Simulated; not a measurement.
# TaAg2Br2: a trial structure relaxed, part 3 of 3

The task: take a trial cell of TaAg2Br2 to zero force and stress.

DFT PBE, scalar-relativistic, plane waves, PAW. The steps go on from the part before.

### 5 Relaxation on the finer mesh

The end of the coarse run is made exact in the group found at a tolerance of 0.06 Å and reduced to its primitive cell.

Input file input.yaml:

```yaml
crystal:
  lattice:
    - [4.9021426043, 0.0, 0.0]
    - [-2.4510713022, 4.2453800283, 0.0]
    - [0.0, 0.0, 6.9599061505]
  atoms:
    - { symbol: Ta, position: [0.0, 0.0, 0.0], spin: 1.9 }
    - { symbol: Ag, position: [0.3333333333, 0.6666666667, 0.5] }
    - { symbol: Ag, position: [0.6666666667, 0.3333333333, 0.5] }
    - { symbol: Br, position: [0.3333333333, 0.6666666667, 0.0] }
    - { symbol: Br, position: [0.6666666667, 0.3333333333, 0.0] }
basis:
  ecutwfc: 420
kpoints:
  mp_grid: { grid: [12, 12, 6] }
hamiltonian:
  xc: pbe
scf:
  occupations: { method: gaussian, width: 0.1 }
output:
  forces: true
  stress: true
  eigenvalues: true
  populations: true
magnetization:
  spin_polarized: true
relax:
  adjacent_minimum: "off"
  f_tol: 0.01
  max_steps: 80
  cell: { stress_tol: 0.05 }
```

Started as:

```console
$ dft run input.yaml --threads 1 --pin off --max-ram 2560MiB --backend cpu --events-out ev --progress --plain --runs-dir out
```

The log of the run:

```text
Warning: RAYON_NUM_THREADS=1 ignored (pool sized by the plan → 1); use --threads N
Engine: dft, x86_64-unknown-linux-gnu
Pseudopotentials: kind: paw
Pseudopotential: Ta, paw, valence charge 13, recommended cutoff 420 eV (normal), Ta.paw
Pseudopotential: Ag, paw, valence charge 19, recommended cutoff 420 eV (normal), Ag.paw
Pseudopotential: Br, paw, valence charge 7, recommended cutoff 420 eV (normal), Br.paw
Functional definition: PBE
  parameter kappa = 0.804
  parameter beta = 0.06672455060314922
  exchange = pbe_x(kappa = kappa, mu = beta*pi^2/3)
  correlation = pbe_c(beta = beta)
Crystal: 5 atoms, lattice volume = 144.846 Å³
Basis set: ecut = 420 eV, 2825 PW (Γ), exchange–correlation on 72×72×96 points (8 copies of the dense FFT grid, shifted against one another)
Bands: 41, of which v1, the nominal top of the filled ones, is band 33 counted from 1 (32 counted from 0)
Symmetry: 24 space group operations
Space group: P6/mmm (ITA 191), of the structure as read, at distance tolerance 5.3e-5 Å
Magnetic group: BNS 191.233 (UNI 1463), of the structure as read, at distance tolerance 5.3e-5 Å
k-points: 76 of 864
Non-local potential: Ta, projectors of the file, l = 0: 3, l = 1: 2, l = 2: 2, l = 3: 1
Non-local potential: Ag, projectors of the file, l = 0: 3, l = 1: 2, l = 2: 2, l = 3: 1
Non-local potential: Br, projectors of the file, l = 0: 2, l = 1: 2, l = 2: 2
PAW form: soft (Blöchl's): semilocal exchange-correlation on the pseudo side does not see the compensation charge
PAW one-centre angular grid: Ta, 590 points (default); XC on 64 Gauss nodes
PAW one-centre angular grid: Ag, 590 points (default); XC on 64 Gauss nodes
PAW one-centre angular grid: Br, 110 points (default); XC on 64 Gauss nodes
Initial density: superposition of atomic densities (chi_scale 0.1, normalization cell, long waves kept (reshape's long-wave potential 0.06 eV rms))
Starting moments: Σ|m| = 1.9 μB on 1 of 5 sites
Initial wavefunctions: pseudopotential atomic-orbital guess
Functional: x = pbe(κ = 0.804, μ = 0.2195149727645171), c = pbe(β = 0.06672455060314922)
SCF iter   1: F=—  HF=-30676.846643 eV  |F-HF|=—  |Δ(HF+E_count)|=         —  Δρ=2.82e-2 (↑2.82e-2 ↓2.15e-2)  dr2=8.64e0  dr2_m=1.05e-1  M=1.901 μB ∫|m|=2.139 μB  β_m=0.30  ethr=3.10e-3  ⟨swp⟩=6.9  Hψ=24049  notcnv=0
Mixer restart at iter 1: flushing history
preconditioner: auto → Kerker (q_TF=auto, 2.387 Å⁻¹)  [metal: Δε(μ)=0.009 eV  Ē_g=7.104 eV  σ=0.100 eV  W_gap=0.05  n_scr=34 (ndim 8)  ℏωp=19.8 eV  f_vac=0.058  D(μ)=3.90/eV (n_scr^D=22)]
spin=Collinear: Kerker preconditioning applied to the charge; magnetization (m = ρ↑ − ρ↓) channel mixes plain (no charge-response kernel on spin).
SCF iter   2: F=—  HF=-30676.248597 eV  |F-HF|=—  |Δ(HF+E_count)|=   5.98e-1  Δρ=2.01e-2 (↑2.01e-2 ↓1.39e-2)  dr2=4.22e0  dr2_m=7.67e-2  M=2.171 μB ∫|m|=2.340 μB  β_m=0.61  ethr=3.10e-3  ⟨swp⟩=2.6  Hψ=8682  notcnv=0  defer=125
SCF iter   3: F=—  HF=-30675.483457 eV  |F-HF|=—  |Δ(HF+E_count)|=   7.65e-1  Δρ=4.56e-3 (↑4.56e-3 ↓3.87e-3)  dr2=4.76e-1  dr2_m=3.69e-3  M=2.575 μB ∫|m|=2.713 μB  β_m=0.80  ethr=3.10e-3  ⟨swp⟩=3.0  Hψ=11998  notcnv=0  defer=206
SCF iter   4: F=—  HF=-30675.423473 eV  |F-HF|=—  |Δ(HF+E_count)|=   6.00e-2  Δρ=2.33e-3 (↑1.94e-3 ↓2.33e-3)  dr2=1.18e-1  dr2_m=5.61e-4  M=2.684 μB ∫|m|=2.822 μB  β_m=0.90  ethr=7.33e-4  ⟨swp⟩=2.3  Hψ=8612  notcnv=0  defer=196
SCF iter   5: F=—  HF=-30675.401918 eV  |F-HF|=—  |Δ(HF+E_count)|=         —  Δρ=2.01e-3 (↑2.01e-3 ↓1.19e-3)  dr2=1.22e-2  dr2_m=1.53e-3  M=2.814 μB ∫|m|=2.940 μB  β_m=0.90  ethr=1.81e-4  ⟨swp⟩=3.0  Hψ=10162  notcnv=0  defer=198
Mixer restart at iter 5: flushing history
SCF iter   6: F=—  HF=-30675.411786 eV  |F-HF|=—  |Δ(HF+E_count)|=   9.87e-3  Δρ=1.00e-3 (↑1.00e-3 ↓7.00e-4)  dr2=7.17e-3  dr2_m=1.19e-4  M=2.833 μB ∫|m|=2.963 μB  β_m=0.95  ethr=1.87e-5  ⟨swp⟩=2.0  Hψ=11874  notcnv=0  defer=194
SCF iter   7: F=—  HF=-30675.411700 eV  |F-HF|=—  |Δ(HF+E_count)|=   8.56e-5  Δρ=5.41e-4 (↑5.02e-4 ↓5.41e-4)  dr2=1.71e-3  dr2_m=1.88e-5  M=2.825 μB ∫|m|=2.957 μB  β_m=0.91  ethr=1.10e-5  ⟨swp⟩=2.1  Hψ=9458  notcnv=0  defer=194
SCF iter   8: F=—  HF=-30675.411965 eV  |F-HF|=—  |Δ(HF+E_count)|=   2.65e-4  Δρ=3.22e-4 (↑3.22e-4 ↓1.56e-4)  dr2=6.94e-4  dr2_m=3.38e-5  M=2.818 μB ∫|m|=2.951 μB  β_m=0.96  ethr=2.63e-6  ⟨swp⟩=2.0  Hψ=10569  notcnv=0  defer=194
SCF iter   9: F=—  HF=-30675.412222 eV  |F-HF|=—  |Δ(HF+E_count)|=   2.57e-4  Δρ=1.16e-4 (↑1.13e-4 ↓1.16e-4)  dr2=3.27e-4  dr2_m=2.25e-7  M=2.817 μB ∫|m|=2.950 μB  β_m=0.98  ethr=1.07e-6  ⟨swp⟩=2.0  Hψ=9308  notcnv=0  defer=194
SCF iter  10: F=—  HF=-30675.412331 eV  |F-HF|=—  |Δ(HF+E_count)|=   1.09e-4  Δρ=5.91e-5 (↑5.71e-5 ↓5.91e-5)  dr2=8.11e-5  dr2_m=4.07e-7  M=2.819 μB ∫|m|=2.952 μB  β_m=0.99  ethr=5.03e-7  ⟨swp⟩=2.0  Hψ=7505  notcnv=0  defer=195
SCF iter  11: F=—  HF=-30675.412349 eV  |F-HF|=—  |Δ(HF+E_count)|=   1.83e-5  Δρ=2.14e-5 (↑2.14e-5 ↓1.42e-5)  dr2=6.83e-6  dr2_m=9.45e-8  M=2.821 μB ∫|m|=2.953 μB  β_m=0.99  ethr=1.25e-7  ⟨swp⟩=2.0  Hψ=7976  notcnv=0  defer=196
SCF iter  12: F=—  HF=-30675.412349 eV  |F-HF|=—  |Δ(HF+E_count)|=   1.13e-7  Δρ=6.06e-6 (↑6.06e-6 ↓3.79e-6)  dr2=5.61e-7  dr2_m=6.23e-9  M=2.821 μB ∫|m|=2.954 μB  β_m=1.00  ethr=1.05e-8  ⟨swp⟩=2.0  Hψ=7596  notcnv=0  defer=196
SCF iter  13: F=—  HF=-30675.412349 eV  |F-HF|=—  |Δ(HF+E_count)|=   3.60e-8  Δρ=1.12e-6 (↑1.12e-6 ↓7.73e-7)  dr2=9.56e-9  dr2_m=2.62e-10  M=2.821 μB ∫|m|=2.954 μB  β_m=1.00  ethr=8.63e-10  ⟨swp⟩=2.0  Hψ=7287  notcnv=0  defer=196
iter 14 did not close the SCF: its close was put off until two iterations running show no level that it waits for move by more than its bar (scf_convergence_deferred on its scf_iter line)
SCF iter  14: F=-30675.412349 eV  HF=-30675.412349 eV  |F-HF|=6.75e-9  |Δ(HF+E_count)|=   5.00e-9  Δρ=1.11e-6 (↑1.11e-6 ↓3.77e-7)  dr2=8.73e-9  dr2_m=3.43e-10  M=2.821 μB ∫|m|=2.954 μB  β_m=1.00  ethr=1.47e-11  ⟨swp⟩=8.5  Hψ=21168  notcnv=0
iter 15 did not close the SCF: its close was put off until two iterations running show no level that it waits for move by more than its bar (scf_convergence_deferred on its scf_iter line)
SCF iter  15: F=-30675.412349 eV  HF=-30675.412349 eV  |F-HF|=1.09e-11  |Δ(HF+E_count)|=  4.69e-10  Δρ=1.36e-7 (↑1.36e-7 ↓9.29e-8)  dr2=1.24e-10  dr2_m=3.96e-12  M=2.821 μB ∫|m|=2.954 μB  β_m=1.00  ethr=1.34e-11  ⟨swp⟩=1.5  Hψ=13898  notcnv=0
SCF iter  16: F=-30675.412349 eV  HF=-30675.412349 eV  |F-HF|=0.00e0  |Δ(HF+E_count)|=  9.46e-11  Δρ=5.42e-8 (↑5.42e-8 ↓3.71e-8)  dr2=1.29e-11  dr2_m=4.25e-13  M=2.821 μB ∫|m|=2.954 μB  ethr=1.00e-12  ⟨swp⟩=1.0  Hψ=13464  notcnv=0
SCF 1 converged in 16 iterations: F = -30675.412349 eV  dr2 = 1.29e-11
relax step   1: F+E_penalty+E_count = -30675.41234916 eV  Δ(F+E_penalty+E_count) = +0.000e0 eV  max|allowed force component| = 2.220e-16 eV/Å  Δτ_max = 0.0000 Å  P = -0.072 GPa  Ω = 144.846 Å³  (16 SCF iters, dr2 threshold 1.00e-7 eV, accepted)
[... 17 lines left out ...]
relax step   2: F+E_penalty+E_count = -30675.41246632 eV  Δ(F+E_penalty+E_count) = -1.172e-4 eV  max|allowed force component| = 2.137e-16 eV/Å  Δτ_max = 0.0000 Å  P = +0.020 GPa  Ω = 144.519 Å³  energy of the carried Pulay correction = +5.980e-5 eV  (9 SCF iters, dr2 threshold 2.39e-8 eV, accepted)
[... 12 lines left out ...]
relax step   3: F+E_penalty+E_count = -30675.41240539 eV  Δ(F+E_penalty+E_count) = +6.092e-5 eV  max|allowed force component| = 3.321e-16 eV/Å  Δτ_max = 0.0000 Å  P = +0.020 GPa  Ω = 144.519 Å³  stress off target by 3.64e-2 GPa  SCF on the basis re-selected at this cell (its energy is not comparable with the rows above)  (6 SCF iters)
basis re-selected at this cell: Δ(F+E_penalty+E_count) = +6.092e-5 eV, ΔP = +0.000 GPa vs the last step (what re-selecting the basis moved, of the pressure what is left beyond the Pulay correction that the steps carried, after the strain that the cell walked since its last selection, with what the two solves' SCF thresholds leave and, on support functions, any second-order correction that the steps lacked; it is no measure of the basis error at this ecutwfc). This SCF's stress stands 3.64e-2 GPa from its target on what of the cell is left free (relax.cell.stress_tol is 5.00e-2 GPa) and its largest allowed force component is 3.32e-16 eV/Å (relax.f_tol is 1.00e-2 eV/Å): within both
SCF converged after 6 iterations
Magnetization: 2.8193 μB (33.9096 up, 31.0904 down)
Absolute magnetization: 2.9490 μB (∫|ρ↑−ρ↓|, with the PAW one-centre terms)
Spin contamination: 0.0610 ħ² per cell (⟨S²⟩ above its minimum at these occupations)
Per-site moments (μB) at R_I (Å): [(1.7206390764357045, 1.1664347949972163), (0.018516841218109238, 1.1664347949972163), (0.0185168412181093, 1.1664347949972163), (-0.014390803070866359, 1.1664347949972163), (-0.014390803070866437, 1.1664347949972163)]
Free energy (F): -30675.412405 eV
Harris-Foulkes:  -30675.412405 eV  (|F-HF|=1.46e-11)
Internal energy: -30675.399319 eV  (E = F + TS)
E sigma→0 (E₀):  -30675.405862 eV
Entropy (-TS):   -0.013087 eV (-2.617 meV/atom)
Fermi energy:    7.878011 eV
--- Per-component energies (eV) ---
  E_band       = -1059.256664
  E_kinetic    = 1688.424317
  E_local      = -8649.978763  (includes V_loc(G=0)·N_el)
  E_nonlocal   = 318.323936
  E_hartree    = 3711.336598
  E_xc         = -1111.551501
  E_vxc        = -873.410217  (∫ρ·V_xc dr)
  E_paw        = -20697.613602  (= ΣΔE_a)
  E_vpaw       = -965.289915  (= ΣTr[D̂ρ^β])
  E_aug_tail   = 0.000763  (compensation charges beyond the density's cutoff)
  E_ewald      = -5934.341068
  E_smearing   = -0.013087  (= −TS)
  E_closure    = 0.000000  (closes the sum)
  Σ components = -30675.412405   (vs F -30675.412405, Δ=0.00e0)
--- Forces (eV/Å), atoms counted from 1 ---
  atom   1  Ta     0.00000000     0.00000000     0.00000000
  atom   2  Ag     0.00000000    -0.00000000    -0.00000000
  atom   3  Ag    -0.00000000     0.00000000     0.00000000
  atom   4  Br    -0.00000000     0.00000000     0.00000000
  atom   5  Br     0.00000000    -0.00000000    -0.00000000
  max |Σ_I F_I| component: 9.71e-17 eV/Å
--- Stress (GPa, compression-positive) ---
        0.036443       0.000000      -0.000000
        0.000000       0.036443       0.000000
       -0.000000       0.000000      -0.013208
  P = ⅓ Tr σ = 0.0199 GPa (0.199 kbar)
--- Band table (eV; the first three rows and the last of 152) ---
  k-point 0 ↑: bands = ["-83.1059", "-83.0940", "-61.5194", "-46.6578", "-46.6578", "-46.5824", "-46.5824", "-46.5605", "-46.5462", "-28.2393", "-28.2393", "-27.9889", "-10.3199", "-7.6211", "0.1967", "0.1967", "2.0561", "3.6546", "4.1749", "4.1749", "4.1979", "4.1979", "4.2013", "4.2013", "4.5469", "4.5469", "4.7601", "4.7990", "4.9286", "4.9286", "4.9714", "7.1190", "7.1190", "7.7337", "8.5209", "9.8734", "9.8734", "10.5313", "13.3965", "13.3965", "14.0387"]
[... 3 lines left out ...]
--- Relaxed structure (2 steps of the walk, 2 accepted, 1 SCFs on fresh bases) ---
  F+E_penalty+E_count = -30675.41240539 eV   max|allowed force component| = 3.321e-16 eV/Å   (the final SCF, on the basis selected at the relaxed cell)
  cell:  # Å, volume = 144.5187 Å³
    - [4.897755948245736, 2.8841671583161055e-11, 1.23838437996657e-19]
    - [-2.4488779741478455, 4.241581072702729, -6.191921899896036e-20]
    - [1.7582187542340963e-19, -3.403146460427315e-34, 6.956632209252596]
  atoms:
    - { symbol: Ta, position: [3.990983913854792e-35, 4.838966736345792e-35, 1.0866814894592055e-70] }
    - { symbol: Ag, position: [0.33333333333333326, 0.6666666666666666, 0.5000000000000001] }
    - { symbol: Ag, position: [0.6666666666666666, 0.3333333333333333, 0.5000000000000001] }
    - { symbol: Br, position: [0.33333333333333326, 0.6666666666666666, 4.6426695107619145e-35] }
    - { symbol: Br, position: [0.6666666666666666, 0.3333333333333333, -4.363435030252331e-35] }
--- Löwdin populations: 5 sites ---
  site symbol       q [e]    m [muB]
     0     Ta     12.5727     2.8001
     1     Ag     19.0013     0.0110
     2     Ag     19.0013     0.0110
     3     Br      7.0679    -0.0370
     4     Br      7.0679    -0.0370
  spilling = 0.004446 (of n_electrons = 65.000000)
```

It took 87 s on 1 thread of AMD EPYC 9R14 (Zen 4), shared host; peak memory 0.94 GiB.

Relaxation path:

| step | E - E(step 1) (eV/cell) | largest force component (eV/Å) | pressure (GPa) | volume (Å³) |
| --- | --- | --- | --- | --- |
| 1 | 0.0000 | 0.0000 | -0.07 | 144.85 |
| 2 | -0.0001 | 0.0000 | 0.02 | 144.52 |
| 3 | -0.0001 | 0.0000 | 0.02 | 144.52 |

Step 1 is the start. Step 3 repeats the geometry before it on a plane-wave basis chosen anew for that cell, so its energy need not be comparable with the rows above.

|  | before | after | change |
| --- | --- | --- | --- |
| a (Å) | 4.902 | 4.898 | -0.1 % |
| b (Å) | 4.902 | 4.898 | -0.1 % |
| c (Å) | 6.960 | 6.957 | 0.0 % |
| volume (Å³/atom) | 28.97 | 28.90 | -0.2 % |
| shortest distance (Å) | 2.830 | 2.828 | -0.1 % |
| space group (0.01 Å) | P6/mmm | P6/mmm | same |

The run keeps the 24 symmetry operations of the start, so it could not have lowered the symmetry.

By site:

| atom | moment in the atom's sphere (μB) | Löwdin electrons |
| --- | --- | --- |
| Ta1 | 1.72 | 12.57 |
| Ag2 | 0.02 | 19.00 |
| Ag3 | 0.02 | 19.00 |
| Br4 | -0.01 | 7.07 |
| Br5 | -0.01 | 7.07 |

The Löwdin counts miss 0.29 of the 65 electrons, which the atomic orbitals do not span, so they are no charges.

### 6 Summary of results

What follows sums up all 3 parts. Changes of volume or cell count from the first structure of part 1.

```
                              quantity                                                                       value
symmetry at the end (tolerance 0.05 Å)                                                space group P6/mmm (No. 191)
                     conventional cell  a = 4.898 Å, b = 4.898 Å, c = 6.957 Å, α = 90.00°, β = 90.00°, γ = 120.00°
                                volume                                                               28.90 Å³/atom
              energy over the elements                                                               +0.86 eV/atom
                       gap on the mesh                                                                none (metal)
                          total moment                                                                2.82 μB/cell
```

The space group P6/mmm (No. 191) is kept, and the volume per atom grows by 9.1 % from the first guess. With a positive formation energy it can't be a ground state. No finished test with a distortion of lower symmetry is shown, so the end may be a saddle point. The runs treat Ta without spin-orbit coupling. Layers here are held mostly by dispersion, which this level lacks, so their spacing and the stiffness across them are unreliable there. Other magnetic orders were not searched.
